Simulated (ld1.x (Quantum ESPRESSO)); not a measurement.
# A TM potential for Ga, from input to tests, part 2 of 2

Aim: build the potential from the settings below, then test how well it stands in for the atom: other configurations, scattering, ghost states and the plane-wave cutoff that it needs.

ld1.x (Quantum ESPRESSO) 7.5; PBEsol, fully relativistic. Earlier steps stand in the parts before.

## 3. Testing the new file in other configurations

Ga.test.in reads:

```
 &input
   title='Ga', zed=31., rel=2, dft='PBESOL', iswitch=2,
   config='[Ar] 3d10 4s2 4p1', rel_dist='average'
 /
 &test
   file_pseudo='Ga.UPF', nconf=8,
   configts(1)='3d10 4s2 4p1',
   configts(2)='3d10 4s2 4p0',
   configts(3)='3d10 4s1 4p0',
   configts(4)='3d10 4s0 4p0',
   configts(5)='3d10 4s2 4p0.5',
   configts(6)='3d10 4s2 4p1.3',
   configts(7)='3d9 4s0 4p0',
   configts(8)='3d10 4s1 4p2'
 /
```

Launch:

```bash
ld1.x < Ga.test.in > Ga.test.out
```

Ga.test.out, the pseudopotential blocks, each with the warnings that came before it:

```text
     ---------------------- Testing the pseudopotential ----------------------

     Ga
     dirac relativistic calculation

     atomic number is 31.00   valence charge is 13.00
     dft =PBESOL   lsd =0 sic =0 latt =0  beta=0.20 tr2=1.0E-14
     mesh =1205 r(mesh) = 101.09016 xmin = -7.00 dx = 0.01250

     n l  j  nl             e AE (Ry)       e PS (Ry)    De AE-PS (Ry)
     3 2 1.5 3D   1( 4.00)       -1.42847       -1.40805       -0.02042  !
     3 2 2.5 3D   1( 6.00)       -1.39452       -1.40805        0.01353  !
     1 0 0.5 4S   1( 2.00)       -0.65861       -0.65861       -0.00000
     2 1 0.5 4P   1( 0.33)       -0.19481       -0.19481       -0.00000
     2 1 1.5 4P   1( 0.67)       -0.18611       -0.18611        0.00000

     eps = 8.4E-15  iter = 16

     Etot =   -3885.081737 Ry,   -1942.540868 Ha,  -52859.229870 eV
     Etotps =  -214.342046 Ry,    -107.171023 Ha,   -2916.272105 eV

     Ekin =     225.210734 Ry,     112.605367 Ha,    3064.148135 eV
     Encl =    -495.867786 Ry,    -247.933893 Ha,   -6746.624923 eV
     Ehrt =     143.116471 Ry,      71.558236 Ha,    1947.198790 eV
     Ecxc =     -88.584533 Ry,     -44.292267 Ha,   -1205.253972 eV
     (Ecc =     -58.957072 Ry,     -29.478536 Ha,    -802.151833 eV)
     Epseu=       1.783067 Ry,       0.891534 Ha,      24.259864 eV

     ---------------------- End of pseudopotential test ----------------------

     ---------------------- Testing the pseudopotential ----------------------

     Ga
     dirac relativistic calculation

     atomic number is 31.00   valence charge is 13.00
     dft =PBESOL   lsd =0 sic =0 latt =0  beta=0.20 tr2=1.0E-14
     mesh =1205 r(mesh) = 101.09016 xmin = -7.00 dx = 0.01250

     n l  j  nl             e AE (Ry)       e PS (Ry)    De AE-PS (Ry)
     3 2 1.5 3D   1( 4.00)       -2.03824       -2.01329       -0.02495  !
     3 2 2.5 3D   1( 6.00)       -2.00424       -2.01329        0.00905  !
     1 0 0.5 4S   1( 2.00)       -1.20245       -1.20247        0.00002
     2 1 0.5 4P   1( 0.00)       -0.67386       -0.67397        0.00011
     2 1 1.5 4P   1( 0.00)       -0.66108       -0.66121        0.00013

     eps = 5.3E-15  iter = 18

     Etot =   -3884.664177 Ry,   -1942.332089 Ha,  -52853.548679 eV
     Etotps =  -213.924471 Ry,    -106.962235 Ha,   -2910.590701 eV
     dEtot_ae =       0.417560 Ry
     dEtot_ps =       0.417576 Ry,   Delta E=      -0.000016 Ry

     Ekin =     225.028158 Ry,     112.514079 Ha,    3061.664065 eV
     Encl =    -488.156921 Ry,    -244.078461 Ha,   -6641.713267 eV
     Ehrt =     135.630830 Ry,      67.815415 Ha,    1845.351445 eV
     Ecxc =     -88.237583 Ry,     -44.118792 Ha,   -1200.533476 eV
     (Ecc =     -58.957072 Ry,     -29.478536 Ha,    -802.151833 eV)
     Epseu=       1.811046 Ry,       0.905523 Ha,      24.640532 eV

     ---------------------- End of pseudopotential test ----------------------

     ---------------------- Testing the pseudopotential ----------------------

     Ga
     dirac relativistic calculation

     atomic number is 31.00   valence charge is 13.00
     dft =PBESOL   lsd =0 sic =0 latt =0  beta=0.20 tr2=1.0E-14
     mesh =1205 r(mesh) = 101.09016 xmin = -7.00 dx = 0.01250

     n l  j  nl             e AE (Ry)       e PS (Ry)    De AE-PS (Ry)
     3 2 1.5 3D   1( 4.00)       -2.91510       -2.88255       -0.03255  !
     3 2 2.5 3D   1( 6.00)       -2.88082       -2.88255        0.00173
     1 0 0.5 4S   1( 1.00)       -1.91310       -1.91467        0.00157
     2 1 0.5 4P   1( 0.00)       -1.30933       -1.31079        0.00147
     2 1 1.5 4P   1( 0.00)       -1.29148       -1.29300        0.00151

     eps = 4.0E-15  iter = 18

     Etot =   -3883.110726 Ry,   -1941.555363 Ha,  -52832.412906 eV
     Etotps =  -212.370462 Ry,    -106.185231 Ha,   -2889.447339 eV
     dEtot_ae =       1.971010 Ry
     dEtot_ps =       1.971584 Ry,   Delta E=      -0.000573 Ry

     Ekin =     225.989079 Ry,     112.994539 Ha,    3074.738054 eV
     Encl =    -477.471181 Ry,    -238.735591 Ha,   -6496.326366 eV
     Ehrt =     125.696449 Ry,      62.848224 Ha,    1710.187308 eV
     Ecxc =     -87.721059 Ry,     -43.860530 Ha,   -1193.505809 eV
     (Ecc =     -58.957072 Ry,     -29.478536 Ha,    -802.151833 eV)
     Epseu=       1.136250 Ry,       0.568125 Ha,      15.459474 eV

     ---------------------- End of pseudopotential test ----------------------

     Warning: n=2, l=1 expected 0 nodes, found 1
     ---------------------- Testing the pseudopotential ----------------------

     Ga
     dirac relativistic calculation

     atomic number is 31.00   valence charge is 13.00
     dft =PBESOL   lsd =0 sic =0 latt =0  beta=0.20 tr2=1.0E-14
     mesh =1205 r(mesh) = 101.09016 xmin = -7.00 dx = 0.01250

     n l  j  nl             e AE (Ry)       e PS (Ry)    De AE-PS (Ry)
     3 2 1.5 3D   1( 4.00)       -3.87592       -3.83962       -0.03631  !
     3 2 2.5 3D   1( 6.00)       -3.84126       -3.83962       -0.00165
     1 0 0.5 4S   1( 0.00)       -2.66794       -2.67625        0.00831  !
     2 1 0.5 4P   1( 0.00)       -1.99371       -1.99371        0.00000
     2 1 1.5 4P   1( 0.00)       -1.97049       -2.03689        0.06641  !

     eps = 5.6E-15  iter = 14

     Etot =   -3880.823368 Ry,   -1940.411684 Ha,  -52801.291812 eV
     Etotps =  -210.078841 Ry,    -105.039421 Ha,   -2858.268242 eV
     dEtot_ae =       4.258369 Ry
     dEtot_ps =       4.263205 Ry,   Delta E=      -0.004837 Ry

     Ekin =     227.385092 Ry,     113.692546 Ha,    3093.731780 eV
     Encl =    -465.836234 Ry,    -232.918117 Ha,   -6338.024848 eV
     Ehrt =     115.586056 Ry,      57.793028 Ha,    1572.628404 eV
     Ecxc =     -87.213754 Ry,     -43.606877 Ha,   -1186.603578 eV
     (Ecc =     -58.957072 Ry,     -29.478536 Ha,    -802.151833 eV)

     ---------------------- End of pseudopotential test ----------------------

     ---------------------- Testing the pseudopotential ----------------------

     Ga
     dirac relativistic calculation

     atomic number is 31.00   valence charge is 13.00
     dft =PBESOL   lsd =0 sic =0 latt =0  beta=0.20 tr2=1.0E-14
     mesh =1205 r(mesh) = 101.09016 xmin = -7.00 dx = 0.01250

     n l  j  nl             e AE (Ry)       e PS (Ry)    De AE-PS (Ry)
     3 2 1.5 3D   1( 4.00)       -1.71147       -1.68929       -0.02218  !
     3 2 2.5 3D   1( 6.00)       -1.67750       -1.68929        0.01179  !
     1 0 0.5 4S   1( 2.00)       -0.91534       -0.91529       -0.00005
     2 1 0.5 4P   1( 0.17)       -0.41990       -0.41989       -0.00001
     2 1 1.5 4P   1( 0.33)       -0.40922       -0.40922        0.00000

     eps = 2.0E-15  iter = 13

     Etot =   -3884.932714 Ry,   -1942.466357 Ha,  -52857.202310 eV
     Etotps =  -214.193026 Ry,    -107.096513 Ha,   -2914.244579 eV
     dEtot_ae =       0.149023 Ry
     dEtot_ps =       0.149020 Ry,   Delta E=       0.000002 Ry

     Ekin =     225.118336 Ry,     112.559168 Ha,    3062.890990 eV
     Encl =    -492.265279 Ry,    -246.132640 Ha,   -6697.610324 eV
     Ehrt =     139.569853 Ry,      69.784926 Ha,    1898.944583 eV
     Ecxc =     -88.421320 Ry,     -44.210660 Ha,   -1203.033346 eV
     (Ecc =     -58.957072 Ry,     -29.478536 Ha,    -802.151833 eV)
     Epseu=       1.805385 Ry,       0.902693 Ha,      24.563518 eV

     ---------------------- End of pseudopotential test ----------------------

     ---------------------- Testing the pseudopotential ----------------------

     Ga
     dirac relativistic calculation

     atomic number is 31.00   valence charge is 13.00
     dft =PBESOL   lsd =0 sic =0 latt =0  beta=0.20 tr2=1.0E-14
     mesh =1205 r(mesh) = 101.09016 xmin = -7.00 dx = 0.01250

     n l  j  nl             e AE (Ry)       e PS (Ry)    De AE-PS (Ry)
     3 2 1.5 3D   1( 4.00)       -1.28664       -1.26677       -0.01987  !
     3 2 2.5 3D   1( 6.00)       -1.25269       -1.26677        0.01407  !
     1 0 0.5 4S   1( 2.00)       -0.52579       -0.52583        0.00004
     2 1 0.5 4P   1( 0.43)       -0.07924       -0.07925        0.00001
     2 1 1.5 4P   1( 0.87)       -0.07170       -0.07171        0.00001

     eps = 7.6E-15  iter = 24

     Etot =   -3885.120771 Ry,   -1942.560385 Ha,  -52859.760953 eV
     Etotps =  -214.381086 Ry,    -107.190543 Ha,   -2916.803273 eV
     dEtot_ae =      -0.039034 Ry
     dEtot_ps =      -0.039040 Ry,   Delta E=       0.000006 Ry

     Ekin =     225.257061 Ry,     112.628530 Ha,    3064.778439 eV
     Encl =    -497.692451 Ry,    -248.846226 Ha,   -6771.450761 eV
     Ehrt =     144.952884 Ry,      72.476442 Ha,    1972.184452 eV
     Ecxc =     -88.665500 Ry,     -44.332750 Ha,   -1206.355590 eV
     (Ecc =     -58.957072 Ry,     -29.478536 Ha,    -802.151833 eV)
     Epseu=       1.766921 Ry,       0.883461 Ha,      24.040186 eV

     ---------------------- End of pseudopotential test ----------------------

     Warning: n=1, l=0 expected 0 nodes, found 1
     ---------------------- Testing the pseudopotential ----------------------

     Ga
     dirac relativistic calculation

     atomic number is 31.00   valence charge is 13.00
     dft =PBESOL   lsd =0 sic =0 latt =0  beta=0.20 tr2=1.0E-14
     mesh =1205 r(mesh) = 101.09016 xmin = -7.00 dx = 0.01250

     n l  j  nl             e AE (Ry)       e PS (Ry)    De AE-PS (Ry)
     3 2 1.5 3D   1( 3.60)       -5.58402       -5.59303        0.00901  !
     3 2 2.5 3D   1( 5.40)       -5.54658       -5.59303        0.04645  !
     1 0 0.5 4S   1( 0.00)       -3.71818       -4.23571        0.51753  !
     2 1 0.5 4P   1( 0.00)       -2.94370       -2.94370        0.00000
     2 1 1.5 4P   1( 0.00)       -2.91223       -2.91223        0.00000

     eps = 4.5E-15  iter = 12

     Etot =   -3876.130912 Ry,   -1938.065456 Ha,  -52737.447690 eV
     Etotps =  -205.381233 Ry,    -102.690617 Ha,   -2794.354033 eV
     dEtot_ae =       8.950825 Ry
     dEtot_ps =       8.960813 Ry,   Delta E=      -0.009988 Ry

     Ekin =     218.664016 Ry,     109.332008 Ha,    2975.075495 eV
     Encl =    -437.320972 Ry,    -218.660486 Ha,   -5950.054947 eV
     Ehrt =      98.605717 Ry,      49.302859 Ha,    1341.599127 eV
     Ecxc =     -85.329994 Ry,     -42.664997 Ha,   -1160.973707 eV
     (Ecc =     -58.957072 Ry,     -29.478536 Ha,    -802.151833 eV)

     ---------------------- End of pseudopotential test ----------------------

     ---------------------- Testing the pseudopotential ----------------------

     Ga
     dirac relativistic calculation

     atomic number is 31.00   valence charge is 13.00
     dft =PBESOL   lsd =0 sic =0 latt =0  beta=0.20 tr2=1.0E-14
     mesh =1205 r(mesh) = 101.09016 xmin = -7.00 dx = 0.01250

     n l  j  nl             e AE (Ry)       e PS (Ry)    De AE-PS (Ry)
     3 2 1.5 3D   1( 4.00)       -1.56694       -1.54540       -0.02154  !
     3 2 2.5 3D   1( 6.00)       -1.53288       -1.54540        0.01252  !
     1 0 0.5 4S   1( 1.00)       -0.73904       -0.73911        0.00007
     2 1 0.5 4P   1( 0.67)       -0.25323       -0.25315       -0.00008
     2 1 1.5 4P   1( 1.33)       -0.24328       -0.24319       -0.00009

     eps = 9.7E-15  iter = 22

     Etot =   -3884.600385 Ry,   -1942.300192 Ha,  -52852.680739 eV
     Etotps =  -213.860629 Ry,    -106.930315 Ha,   -2909.722095 eV
     dEtot_ae =       0.481352 Ry
     dEtot_ps =       0.481417 Ry,   Delta E=      -0.000065 Ry

     Ekin =     226.118281 Ry,     113.059140 Ha,    3076.495937 eV
     Encl =    -494.338399 Ry,    -247.169200 Ha,   -6725.816560 eV
     Ehrt =     141.497656 Ry,      70.748828 Ha,    1925.173678 eV
     Ecxc =     -88.474957 Ry,     -44.237479 Ha,   -1203.763115 eV
     (Ecc =     -58.957072 Ry,     -29.478536 Ha,    -802.151833 eV)
     Epseu=       1.336791 Ry,       0.668395 Ha,      18.187965 eV

     ---------------------- End of pseudopotential test ----------------------
```

The tests as a table, with energies relative to 3d10 4s2 4p1. A star marks tests that logged a warning.

```tsv
valence configuration	charge	ΔE all-electron (eV)	error AE − PS (meV)
3d10 4s2 4p0	+1	5.681	-0.2
3d10 4s1 4p0	+2	26.817	-7.8
3d10 4s0 4p0 *	+3	57.938	-66
3d10 4s2 4p0.5	+0.5	2.028	0.0
3d10 4s2 4p1.3	-0.3	-0.531	+0.1
3d9 4s0 4p0 *	+4	121.782	-136
3d10 4s1 4p2	0	6.549	-0.9
```

## 4. Does it scatter like the atom?

Taken from the files of the generation run. The phase is arctan(r·u′/u) with u = r·R, unwrapped, with energies in Ry. A pole is an energy at which the radial function vanishes at the test radius. The pseudo phase is shifted by a multiple of π to meet the all-electron one at the reference energy. Levels narrower than the energy grid can be missing from the poles. The last column is the largest difference on the grid between −1 and +1 Ry.

```tsv
channel	radius (bohr)	reference (Ry)	poles AE	poles PS	window around the reference with phases within 0.05 rad (Ry)	largest difference near zero (rad)
s	2.39	-0.66	0.97	0.88, 3.57	below 1.7	0.013
p1/2	2.39	-0.19	2.14	2.04	below 3.6	0.006
p3/2	2.39	-0.19	2.22	2.10	below 3.5	0.006
d3/2	2.39	-1.43	-1.37, 4.35	-1.35, 4.46	not even at the reference energy	0.013
d5/2	2.39	-1.39	-1.33, 4.37	-1.35, 4.46	not even at the reference energy	0.004
```

Phases (rad) along the scan:

```tsv
E (Ry)	d3/2 AE	d3/2 PS	s AE	s PS
-3.00	1.333	1.333	1.256	1.255
-2.52	1.308	1.308	1.202	1.200
-2.04	1.265	1.266	1.109	1.107
-1.56	0.971	1.020	0.916	0.913
-1.08	-1.806	-1.799	0.363	0.360
-0.60	-1.894	-1.891	-0.760	-0.760
-0.12	-1.976	-1.972	-1.268	-1.272
0.36	-2.099	-2.094	-1.454	-1.461
0.84	-2.338	-2.325	-1.550	-1.564
1.32	-2.897	-2.859	-1.615	-1.641
1.80	-3.768	-3.724	-1.667	-1.722
2.28	-4.252	-4.229	-1.717	-1.877
2.76	-4.462	-4.448	-1.772	-3.282
3.24	-4.574	-4.563	-1.843	-4.596
3.72	-4.646	-4.636	-1.949	-4.747
4.20	-4.698	-4.689	-2.141	-4.827
4.68	-4.741	-4.731	-2.579	-4.900
```

## 5. Cutoff and ghost test in a Bessel basis

A separate test, outside the generator: the pseudo-atom's Hamiltonian at the reference potential is diagonalised in spherical Bessel functions j_l(qr) that vanish at 20 bohr, with q² up to the cutoff.

All-electron valence levels (Ry): 4s -0.6586, 4p1/2 -0.1948, 4p3/2 -0.1861, 3d3/2 -1.4285, 3d5/2 -1.3945. The lowest levels of each channel (Ry) by cutoff; the last column sums, over occupied levels, occupation times the distance from the level at 400 Ry. A positive value at high cutoff is not a bound level.

```tsv
cutoff (Ry)	s #1	s #2	p1/2 #1	p1/2 #2	p3/2 #1	p3/2 #2	d3/2 #1	d5/2 #1	f #1	Σ f·Δε (mRy)
8	-0.6399	-0.0382	-0.1931	0.0259	-0.1844	0.0268	0.0497	0.0497	0.1030	14614.4
18	-10.8899	-0.6472	-0.1947	0.0258	-0.1860	0.0267	0.0490	0.0490	0.1030	14591.9
35	-24.8912	-0.6576	-2.4847	-0.1948	-2.8456	-0.1861	0.0481	0.0481	0.1030	14561.8
55	-32.3771	-0.6582	-8.2802	-0.1948	-8.6537	-0.1861	0.0445	0.0445	0.1030	14524.8
90	-36.5499	-0.6585	-14.0821	-0.1948	-14.4575	-0.1861	-0.2993	-0.2993	0.1030	11085.6
140	-37.9124	-0.6586	-16.6580	-0.1948	-17.0178	-0.1861	-1.1278	-1.1278	0.1030	2800.5
230	-38.0114	-0.6586	-17.1166	-0.1948	-17.4679	-0.1861	-1.4042	-1.4042	0.1030	36.8
260	-38.0129	-0.6586	-17.1176	-0.1948	-17.4689	-0.1861	-1.4074	-1.4074	0.1030	5.0
400	-38.0186	-0.6586	-17.1204	-0.1948	-17.4717	-0.1861	-1.4079	-1.4079	0.1030	0.0
```

The sum stays within 10 mRy from 260 Ry and within 1 mRy only somewhere over 300 Ry. The sum leaves out empty levels, which can need more. Ghost test: ghost states, bound below the all-electron valence or empty levels of the same l: s at -517.3 eV, p3/2 at -237.7 eV, p1/2 at -232.9 eV.

## 6. Results

What follows sums up all 2 parts.

| quantity | value |
| --- | --- |
| cutoffs for 10 and 1 mRy, occupied levels | 260 Ry and over 300 Ry |
| bound ghosts | s at -517.27 eV, p3/2 at -237.71 eV, p1/2 at -232.93 eV |
| largest miss of a reference level | 278 meV (3d) |
| largest test error (AE − PS) | -136 meV, for 3d9 4s0 4p0 (one of 2 tests with a warning) |
| largest phase difference near zero energy, channels read | 0.013 rad |

What this shows: A bound ghost (s, p3/2, p1/2) makes it unfit for use: electrons can fall into a state that the atom doesn't have. Already in the reference configuration the 3d level is off by 278 meV: its channel is the local one, which carries no spin-orbit splitting. The worst unpolarised test, 3d9 4s0 4p0, is off by 136 meV on 121.8 eV; by total energies transferability rates as fair for so large an energy. That test lies far up in energy; among those under 40 eV, nearer to bonding, the largest error is 7.8 meV. By its cutoff, 260 Ry for the looser tolerance, it is very hard. The tighter tolerance needs over 300 Ry, and converged work needs a cutoff nearer that. The slowest occupied level is 3d: taken alone it needs 260 Ry to come within 1 mRy, against 35 Ry for 4s. Near zero energy the phases of the channels with partial waves agree within 0.013 rad. These are tests on the free atom; a crystal test is still owed.

The run behind this took 1.9 s on one thread (processor not recorded).
